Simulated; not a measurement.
**LaTaO4 (Cmc2_1): other levels of theory at one geometry**

Aim: keep the cell of LaTaO4 (Cmc2_1) fixed and change the level of theory, to see how the gap and the pressure move.

Program: an electronic-structure code. Level of theory: DFT at several levels, plane waves, PAW. These are calculated values, not measurements.

2 further runs of the same task are left out: 2 that didn't finish.

## 1. The structure to begin with

Symmetry: Cmc2_1, No. 36, orthorhombic system. The conventional cell has a = 3.969 Å, b = 14.982 Å, c = 5.669 Å, α = 90.00°, β = 90.00°, γ = 90.00°. Around La (site symmetry m) lie 7 O at 2.39 to 2.71 Å. Ta (site symmetry m) is surrounded by 6 O at 1.92 to 2.10 Å. O (site symmetry m) is surrounded by 1 Ta at 2.08 Å and 3 La at 2.39 to 2.44 Å. O (site symmetry m) has 1 Ta at 1.92 Å and 3 La at 2.55 to 2.71 Å as nearest neighbours. O (site symmetry m) has 2 Ta at 2.00 Å and 1 La at 2.69 Å as nearest neighbours. O (site symmetry m) has 2 Ta at 1.92 to 2.10 Å as nearest neighbours.

Coordinates:

```xyz
12
Lattice="1.9847 -7.4909 0.0000 1.9847 7.4909 0.0000 0.0000 0.0000 5.6689" Properties=species:S:1:pos:R:3 pbc="T T T"
La    1.9847   -4.8620    4.7039
La    1.9847    4.8620    1.8695
Ta    1.9847   -1.2671    4.4280
Ta    1.9847    1.2671    1.5936
O     1.9847   -2.9715    3.2406
O     1.9847    2.9715    0.4062
O     1.9847   -2.4489    0.2718
O     1.9847    2.4489    3.1062
O     1.9847    6.1651    4.2264
O     1.9847   -6.1651    1.3919
O     1.9847   -0.4245    2.5055
O     1.9847    0.4245    5.3400
```

This cell comes from an earlier session at PBE: 14.047 Å³/atom at 0.00 GPa, on a 6×6×4 mesh, mesh gap 3.48 eV.

Levels to run: PBE+SOC; r²SCAN; PBEsol; LDA. Hardware: 4 threads of Arm Neoverse V2, shared host.

## 2. PBE+SOC

Input file input.yaml:

```yaml
crystal:
  lattice:
    - [1.9846912203, -7.4909237886, 0.0]
    - [1.9846912203, 7.4909237886, 0.0]
    - [0.0, 0.0, 5.6688932121]
  atoms:
    - { symbol: La, position: [0.8245263226, 0.1754736774, 0.8297735888] }
    - { symbol: La, position: [0.1754736774, 0.8245263226, 0.3297735888] }
    - { symbol: Ta, position: [0.5845755208, 0.4154244792, 0.7811135752] }
    - { symbol: Ta, position: [0.4154244792, 0.5845755208, 0.2811135752] }
    - { symbol: O, position: [0.6983404506, 0.3016595494, 0.5716547241] }
    - { symbol: O, position: [0.3016595494, 0.6983404506, 0.0716547241] }
    - { symbol: O, position: [0.66346101, 0.33653899, 0.0479373374] }
    - { symbol: O, position: [0.33653899, 0.66346101, 0.5479373374] }
    - { symbol: O, position: [0.0884980435, 0.9115019565, 0.7455413391] }
    - { symbol: O, position: [0.9115019565, 0.0884980435, 0.2455413391] }
    - { symbol: O, position: [0.528336053, 0.471663947, 0.4419794353] }
    - { symbol: O, position: [0.471663947, 0.528336053, 0.9419794353] }
basis:
  ecutwfc: 420
  ecutrho_ratio: 4
kpoints:
  mp_grid: { grid: [6, 6, 4] }
hamiltonian:
  xc: pbe
scf:
  occupations: { method: gaussian, width: 0.05 }
output:
  forces: true
  stress: true
  eigenvalues: true
  populations: true
  hubbard: { sites: [{ species: La, l: f }] }
  dos: { projected: true, de: 0.02 }
  write_density: true
  write_potential: true
  elf: true
  volumetric_format: npy
magnetization:
  noncollinear: true
  spin_orbit: true
```

On the command line:

```
dft run input.yaml --threads 4 --pin off --max-ram 8192MiB --backend cpu --events-out ev --progress --plain --runs-dir out
```

What it wrote:

```text
Warning: RAYON_NUM_THREADS=4 ignored (pool sized by the plan → 4); use --threads N
La: projections on atomic orbitals take those of the free atom [Kr 4d10] 4f0 5s2 5p6 5d1 6s2, of charge +0.00 (hamiltonian.pseudopotentials.projection_atoms); the dataset's partial waves leave at most 8.5e-6 of an orbital's norm unspanned inside its sphere
Engine: dft, aarch64-unknown-linux-gnu
Pseudopotentials: kind: paw_fr
Pseudopotential: La, paw_fr, valence charge 11, recommended cutoff 420 eV (normal), La.paw#standard-fr
Pseudopotential: Ta, paw_fr, valence charge 13, recommended cutoff 420 eV (normal), Ta.paw#standard-fr
Pseudopotential: O, paw_fr, valence charge 6, recommended cutoff 420 eV (normal), O.paw#standard-fr
Functional definition: PBE
  parameter kappa = 0.804
  parameter beta = 0.06672455060314922
  exchange = pbe_x(kappa = kappa, mu = beta*pi^2/3)
  correlation = pbe_c(beta = beta)
non-collinear run that drives no moment, with spin-orbit: no starting moment large enough to seed its density (crystal.atoms[].spin), no starting occupations that ask for one, no magnetisation constraint and no magnetic field, so the semilocal B_xc is pinned to zero
Crystal: 12 atoms, lattice volume = 168.561 Å³
Basis set: ecut = 420 eV, 3281 PW (Γ), exchange–correlation on 108×108×80 points (8 copies of the dense FFT grid, shifted against one another)
Bands: 120, of which v1, the nominal top of the filled ones, is band 96 counted from 1 (95 counted from 0)
Symmetry: 4 space group operations + 4 with time reversal
Magnetic group: BNS 36.173 (UNI 271), of the structure as read, at distance tolerance 5.5e-5 Å
k-points: 39 of 144 (time reversal used)
Projection manifold: j_resolved (fully-relativistic pseudo-atomic orbitals)
Non-local potential: La, projectors of the file, l = 0: 3, l = 1: 4, l = 2: 4, l = 3: 6
Non-local potential: Ta, projectors of the file, l = 0: 3, l = 1: 4, l = 2: 4, l = 3: 2
Non-local potential: O, projectors of the file, l = 0: 2, l = 1: 4, l = 2: 2
PAW form: soft (Blöchl's): semilocal exchange-correlation on the pseudo side does not see the compensation charge
PAW one-centre angular grid: La, 590 points (default); XC on 64 Gauss nodes
PAW one-centre angular grid: Ta, 590 points (default); XC on 64 Gauss nodes
PAW one-centre angular grid: O, 110 points (default); XC on 64 Gauss nodes
Initial density: superposition of atomic densities (chi_scale 0.1, normalization cell, long waves kept (reshape's long-wave potential 0.14 eV rms))
Initial wavefunctions: pseudopotential atomic-orbital guess
Functional: x = pbe(κ = 0.804, μ = 0.2195149727645171), c = pbe(β = 0.06672455060314922)
SCF iter   1: F=—  HF=-36981.121220 eV  |F-HF|=—  |Δ(HF+E_count)|=         —  Δρ=5.50e-2  dr2=1.04e1  dr2_m=0.00e0 (ungated)  ethr=3.10e-3  |M|=0.00e0 ∫|m|=0.00e0 μB  |m|>n=0.0e0 m-floor=0.0e0 τ_xc=0.0e0  β_m=0.30  ⟨swp⟩=4.0  Hψ=22434  notcnv=0
preconditioner: auto → Resta (q_TF=auto, 2.484 Å⁻¹)  ε∞=7.2  [insulator: Δε(μ)=1.780 eV  Ē_g=9.980 eV  σ=0.050 eV  W_gap=1.00  n_scr=44 (ndim 8)  ℏωp=24.9 eV  f_vac=0.000  D(μ)=0.00/eV (n_scr^D=0)  ε∞_Penn≈7.2]
spin=Noncollinear: Resta preconditioning applied to the charge; magnetization (m_x, m_y, m_z) channels mix plain (no charge-response kernel on spin).
SCF iter   2: F=—  HF=-36979.928868 eV  |F-HF|=—  |Δ(HF+E_count)|=    1.19e0  Δρ=3.90e-2  dr2=5.14e0  dr2_m=0.00e0 (ungated)  ethr=3.10e-3  |M|=0.00e0 ∫|m|=0.00e0 μB  |m|>n=0.0e0 m-floor=0.0e0 τ_xc=0.0e0  β_m=0.60  ⟨swp⟩=3.1  Hψ=7824  notcnv=0  defer=416
SCF iter   3: F=—  HF=-36978.930774 eV  |F-HF|=—  |Δ(HF+E_count)|=   9.98e-1  Δρ=1.13e-2  dr2=5.18e-1  dr2_m=0.00e0 (ungated)  ethr=3.10e-3  |M|=0.00e0 ∫|m|=0.00e0 μB  |m|>n=0.0e0 m-floor=0.0e0 τ_xc=0.0e0  β_m=0.64  ⟨swp⟩=6.5  Hψ=13147  notcnv=0  defer=655
SCF iter   4: F=—  HF=-36978.872254 eV  |F-HF|=—  |Δ(HF+E_count)|=   5.85e-2  Δρ=6.47e-3  dr2=7.61e-2  dr2_m=0.00e0 (ungated)  ethr=5.40e-4  |M|=0.00e0 ∫|m|=0.00e0 μB  |m|>n=0.0e0 m-floor=0.0e0 τ_xc=0.0e0  β_m=0.72  ⟨swp⟩=5.7  Hψ=7877  notcnv=0  defer=715
SCF iter   5: F=—  HF=-36978.877307 eV  |F-HF|=—  |Δ(HF+E_count)|=   5.05e-3  Δρ=2.42e-3  dr2=1.16e-2  dr2_m=0.00e0 (ungated)  ethr=7.92e-5  |M|=0.00e0 ∫|m|=0.00e0 μB  |m|>n=0.0e0 m-floor=0.0e0 τ_xc=0.0e0  β_m=0.78  ⟨swp⟩=2.1  Hψ=7377  notcnv=0  defer=702
SCF iter   6: F=—  HF=-36978.883012 eV  |F-HF|=—  |Δ(HF+E_count)|=   5.71e-3  Δρ=1.17e-3  dr2=2.27e-3  dr2_m=0.00e0 (ungated)  ethr=1.20e-5  |M|=0.00e0 ∫|m|=0.00e0 μB  |m|>n=0.0e0 m-floor=0.0e0 τ_xc=0.0e0  β_m=0.75  ⟨swp⟩=2.1  Hψ=6803  notcnv=0  defer=702
SCF iter   7: F=—  HF=-36978.883778 eV  |F-HF|=—  |Δ(HF+E_count)|=   7.65e-4  Δρ=4.89e-4  dr2=3.68e-4  dr2_m=0.00e0 (ungated)  ethr=2.37e-6  |M|=0.00e0 ∫|m|=0.00e0 μB  |m|>n=0.0e0 m-floor=0.0e0 τ_xc=0.0e0  β_m=0.78  ⟨swp⟩=2.0  Hψ=6820  notcnv=0  defer=702
SCF iter   8: F=—  HF=-36978.884075 eV  |F-HF|=—  |Δ(HF+E_count)|=   2.98e-4  Δρ=1.33e-4  dr2=3.54e-5  dr2_m=0.00e0 (ungated)  ethr=3.83e-7  |M|=0.00e0 ∫|m|=0.00e0 μB  |m|>n=0.0e0 m-floor=0.0e0 τ_xc=0.0e0  β_m=0.89  ⟨swp⟩=2.0  Hψ=6091  notcnv=0  defer=702
SCF iter   9: F=—  HF=-36978.884293 eV  |F-HF|=—  |Δ(HF+E_count)|=   2.18e-4  Δρ=1.27e-4  dr2=2.46e-5  dr2_m=0.00e0 (ungated)  ethr=3.68e-8  |M|=0.00e0 ∫|m|=0.00e0 μB  |m|>n=0.0e0 m-floor=0.0e0 τ_xc=0.0e0  β_m=0.70  ⟨swp⟩=2.0  Hψ=7254  notcnv=0  defer=702
SCF iter  10: F=—  HF=-36978.884290 eV  |F-HF|=—  |Δ(HF+E_count)|=   3.13e-6  Δρ=2.50e-5  dr2=1.42e-6  dr2_m=0.00e0 (ungated)  ethr=2.57e-8  |M|=0.00e0 ∫|m|=0.00e0 μB  |m|>n=0.0e0 m-floor=0.0e0 τ_xc=0.0e0  β_m=0.85  ⟨swp⟩=2.0  Hψ=6563  notcnv=0  defer=702
SCF iter  11: F=—  HF=-36978.884291 eV  |F-HF|=—  |Δ(HF+E_count)|=   9.42e-7  Δρ=7.81e-6  dr2=1.52e-7  dr2_m=0.00e0 (ungated)  ethr=1.47e-9  |M|=0.00e0 ∫|m|=0.00e0 μB  |m|>n=0.0e0 m-floor=0.0e0 τ_xc=0.0e0  β_m=0.93  ⟨swp⟩=2.0  Hψ=6277  notcnv=0  defer=702
SCF iter  12: F=-36978.884291 eV  HF=-36978.884291 eV  |F-HF|=6.64e-9  |Δ(HF+E_count)|=   1.59e-7  Δρ=2.60e-6  dr2=1.51e-8  dr2_m=0.00e0 (ungated)  ethr=1.04e-10  |M|=0.00e0 ∫|m|=0.00e0 μB  |m|>n=0.0e0 m-floor=0.0e0 τ_xc=0.0e0  ⟨swp⟩=25.3  Hψ=48617  notcnv=0
SCF 1 converged in 12 iterations: F = -36978.884291 eV  dr2 = 1.51e-8
SCF converged after 12 iterations
Magnetization: |M| = 0.0000 μB,  M = (+0.0000, +0.0000, +0.0000) μB
Absolute magnetization: 0.0000 μB (∫|m|)
  site 0: m = (+0.0000, +0.0000, +0.0000) μB, |m| = 0.0000 μB  (R = 0.99 Å)
  site 1: m = (+0.0000, +0.0000, +0.0000) μB, |m| = 0.0000 μB  (R = 0.99 Å)
  site 2: m = (+0.0000, +0.0000, +0.0000) μB, |m| = 0.0000 μB  (R = 0.79 Å)
  site 3: m = (+0.0000, +0.0000, +0.0000) μB, |m| = 0.0000 μB  (R = 0.79 Å)
  site 4: m = (+0.0000, +0.0000, +0.0000) μB, |m| = 0.0000 μB  (R = 0.86 Å)
  site 5: m = (+0.0000, +0.0000, +0.0000) μB, |m| = 0.0000 μB  (R = 0.86 Å)
  site 6: m = (+0.0000, +0.0000, +0.0000) μB, |m| = 0.0000 μB  (R = 0.79 Å)
  site 7: m = (+0.0000, +0.0000, +0.0000) μB, |m| = 0.0000 μB  (R = 0.79 Å)
  site 8: m = (+0.0000, +0.0000, +0.0000) μB, |m| = 0.0000 μB  (R = 0.82 Å)
  site 9: m = (+0.0000, +0.0000, +0.0000) μB, |m| = 0.0000 μB  (R = 0.82 Å)
  site 10: m = (+0.0000, +0.0000, +0.0000) μB, |m| = 0.0000 μB  (R = 0.79 Å)
  site 11: m = (+0.0000, +0.0000, +0.0000) μB, |m| = 0.0000 μB  (R = 0.79 Å)
Free energy (F): -36978.884291 eV
Harris-Foulkes:  -36978.884291 eV  (|F-HF|=6.64e-9)
Internal energy: -36978.884291 eV  (E = F + TS)
E sigma→0 (E₀):  -36978.884291 eV
Fermi energy:    10.801659 eV
--- Per-component energies (eV) ---
  E_band       = -450.010211
  E_kinetic    = 2511.204693
  E_local      = -5344.425246  (includes V_loc(G=0)·N_el)
  E_nonlocal   = 597.413327
  E_hartree    = 1941.379402
  E_xc         = -1305.683819
  E_vxc        = -1456.197014  (∫ρ·V_xc dr)
  E_paw        = -28941.379113  (= ΣΔE_a)
  E_vpaw       = -640.786773  (= ΣTr[D̂ρ^β])
  E_aug_tail   = 0.019887  (compensation charges beyond the density's cutoff)
  E_ewald      = -6437.413422
  E_smearing   = -0.000000  (= −TS)
  E_closure    = -0.000000  (closes the sum)
  Σ components = -36978.884291   (vs F -36978.884291, Δ=0.00e0)
--- Forces (eV/Å), atoms counted from 1 ---
  atom   1  La     0.00000000    -0.00413097    -0.00076800
  atom   2  La     0.00000000     0.00413097    -0.00076800
  atom   3  Ta     0.00000000     0.00320823     0.00661759
  atom   4  Ta     0.00000000    -0.00320823     0.00661759
  atom   5  O      0.00000000     0.01385328     0.00867269
  atom   6  O      0.00000000    -0.01385328     0.00867269
  atom   7  O      0.00000000     0.01152131    -0.01461955
  atom   8  O      0.00000000    -0.01152131    -0.01461955
  atom   9  O     -0.00000000    -0.00070775     0.00098352
  atom  10  O     -0.00000000     0.00070775     0.00098352
  atom  11  O      0.00000000     0.01407087    -0.00088635
  atom  12  O      0.00000000    -0.01407087    -0.00088635
  max |Σ_I F_I| component: 2.19e-7 eV/Å
--- Stress (GPa, compression-positive) ---
       -0.144697       0.000000       0.000000
        0.000000      -0.140789       0.000000
        0.000000       0.000000      -0.155812
  P = ⅓ Tr σ = -0.1471 GPa (-1.471 kbar)
--- Band table (eV; the first three rows and the last of 39) ---
  k-point 0: bands = ["-57.8865", "-57.8865", "-57.8853", "-57.8853", "-30.8238", "-30.8238", "-30.8097", "-30.8097", "-22.2728", "-22.2728", "-22.1989", "-22.1989", "-22.1903", "-22.1903", "-22.1719", "-22.1719", "-20.8593", "-20.8593", "-20.7774", "-20.7774", "-8.2812", "-8.2812", "-8.1378", "-8.1378", "-7.8480", "-7.8480", "-7.6020", "-7.6020", "-7.3305", "-7.3305", "-7.0938", "-7.0938", "-6.9696", "-6.9696", "-6.8851", "-6.8851", "-5.8113", "-5.8113", "-5.3878", "-5.3878", "-3.6528", "-3.6528", "-3.5929", "-3.5929", "-3.4887", "-3.4887", "-2.8132", "-2.8132", "4.8073", "4.8073", "4.9919", "4.9919", "5.0623", "5.0623", "5.6852", "5.6852", "6.0212", "6.0212", "6.2086", "6.2086", "6.3060", "6.3060", "6.3900", "6.3900", "6.8385", "6.8385", "6.9250", "6.9250", "6.9783", "6.9783", "7.1743", "7.1743", "7.2379", "7.2379", "7.5989", "7.5989", "7.6838", "7.6838", "7.8216", "7.8216", "8.0597", "8.0597", "8.1296", "8.1296", "8.1885", "8.1885", "8.3710", "8.3710", "8.4290", "8.4290", "8.5042", "8.5042", "8.6862", "8.6862", "8.9493", "8.9493", "12.5011", "12.5011", "12.7321", "12.7321", "13.3824", "13.3824", "13.5586", "13.5586", "13.5956", "13.5956", "13.8129", "13.8129", "13.9157", "13.9157", "13.9392", "13.9392", "13.9986", "13.9986", "14.0564", "14.0564", "14.1061", "14.1061", "14.1797", "14.1797"]
[... 3 lines left out ...]
--- Löwdin populations: 12 sites ---
  site symbol       q [e]
     0     La      9.9548
     1     La      9.9548
     2     Ta     11.2936
     3     Ta     11.2936
     4      O      6.5881
     5      O      6.5881
     6      O      6.6124
     7      O      6.6124
     8      O      6.6834
     9      O      6.6834
    10      O      6.6940
    11      O      6.6940
  spilling = 0.003617 (of n_electrons = 96.000000)
--- Occupation matrices: 2 shells (Löwdin-built; ε = 2.00e-2, provisional) ---
  La0 f_4F: site group Cs (m)
  La0 f_4F spinor Tr n = 0.2891  λ = 0.009 0.009 0.012 0.012 0.014 0.014 0.016 0.016 0.019 0.019 0.025 0.025 0.049 0.049  [12× x(x2-3y2) 0.17 E1/2(1.00) | 2× z(x2-y2) 0.86 E1/2(1.00)]
  La1 f_4F: site group Cs (m)
  La1 f_4F spinor Tr n = 0.2891  λ = 0.009 0.009 0.012 0.012 0.014 0.014 0.016 0.016 0.019 0.019 0.025 0.025 0.049 0.049  [12× x(x2-3y2) 0.17 E1/2(1.00) | 2× z(x2-y2) 0.86 E1/2(1.00)]
  Tr n, λ and their labels are of the run-group-symmetrised matrices; stabiliser: 8 of 8 elements of G0×{1,Θ} (closed), max defect 3.1e-17 at τ = 4.2e-3
```

Run time: 2.7 min. Hardware: 4 threads of Arm Neoverse V2, shared host; peak memory 2.8 GiB.

Result: volume 14.047 Å³/atom, pressure -0.15 GPa, gap on the mesh 3.40 eV.

The density of states, summed over windows 1 eV wide (valence-band top at zero):

| from | to | total | O 2p | Ta 5d |
| --- | --- | --- | --- | --- |
| -7 | -6 | 0.00 | 0.00 | 0.00 |
| -6 | -5 | 0.44 | 0.30 | 0.10 |
| -5 | -4 | 5.56 | 3.79 | 1.16 |
| -4 | -3 | 8.89 | 6.10 | 1.78 |
| -3 | -2 | 8.97 | 6.84 | 1.04 |
| -2 | -1 | 11.67 | 9.98 | 0.42 |
| -1 | 0 | 12.47 | 11.44 | 0.17 |
| 0 | 1 | 0.00 | 0.00 | 0.00 |
| 1 | 2 | 0.00 | 0.00 | 0.00 |
| 2 | 3 | 0.00 | 0.00 | 0.00 |
| 3 | 4 | 1.65 | 0.21 | 1.20 |

The maps below are laid out on this run's own conventional cell (a, b, c = 3.969, 14.982, 5.669 Å).

Density in a lattice plane of the grid's cell (edges 14.98 and 5.67 Å, at 0.000 of the third edge), which holds La and Ta and O.

Ten even steps from '0' (0.01 e/Å³) to '9' (7.42 e/Å³):
```
000122000252350000000010
000122000453000000000391
000000063010000151000010
000000052006300271001000
001000000005325200022100
019300000000035400022100
001000015100001036000000
000010017200360025000000
```
Columns run along the first of these edges and rows up along the second, over one cell in 24 and 8 even steps from the bottom left corner. Atoms in the plane (fractional): La at (0.18, 0.83), La at (0.82, 0.33), Ta at (0.42, 0.78), Ta at (0.58, 0.28), O at (0.30, 0.57), O at (0.70, 0.07), O at (0.34, 0.05), O at (0.66, 0.55), O at (0.91, 0.75), O at (0.09, 0.25), O at (0.47, 0.44), O at (0.53, 0.94).

ELF in the same plane.

Values, 6 rows by 12 columns:
```
0.10 0.37 0.03 0.51 0.17 0.38 0.70 0.52 0.07 0.07 0.28 0.78
0.20 0.06 0.83 0.41 0.72 0.69 0.11 0.09 0.82 0.09 0.21 0.76
0.01 0.14 0.01 0.75 0.80 0.61 0.80 0.15 0.56 0.08 0.82 0.06
0.10 0.79 0.28 0.07 0.07 0.52 0.69 0.38 0.17 0.51 0.03 0.37
0.20 0.76 0.21 0.09 0.82 0.09 0.11 0.69 0.72 0.41 0.84 0.06
0.01 0.06 0.83 0.08 0.57 0.16 0.80 0.61 0.80 0.75 0.01 0.14
```
Columns run along the first of these edges and rows up along the second, over one cell in 12 and 6 even steps from the bottom left corner. Atoms in the plane (fractional): La at (0.18, 0.83), La at (0.82, 0.33), Ta at (0.42, 0.78), Ta at (0.58, 0.28), O at (0.30, 0.57), O at (0.70, 0.07), O at (0.34, 0.05), O at (0.66, 0.55), O at (0.91, 0.75), O at (0.09, 0.25), O at (0.47, 0.44), O at (0.53, 0.94).

Both are smooth fields of the valence electrons: close to the nuclei they are not physical.

The highest ELF values outside the cores: 0.84 beside O, off the lines to its neighbours, 0.6 Å from O; 0.84 in the shell around O, 0.6 Å from O.

(Part 1 of 2 ends here.)
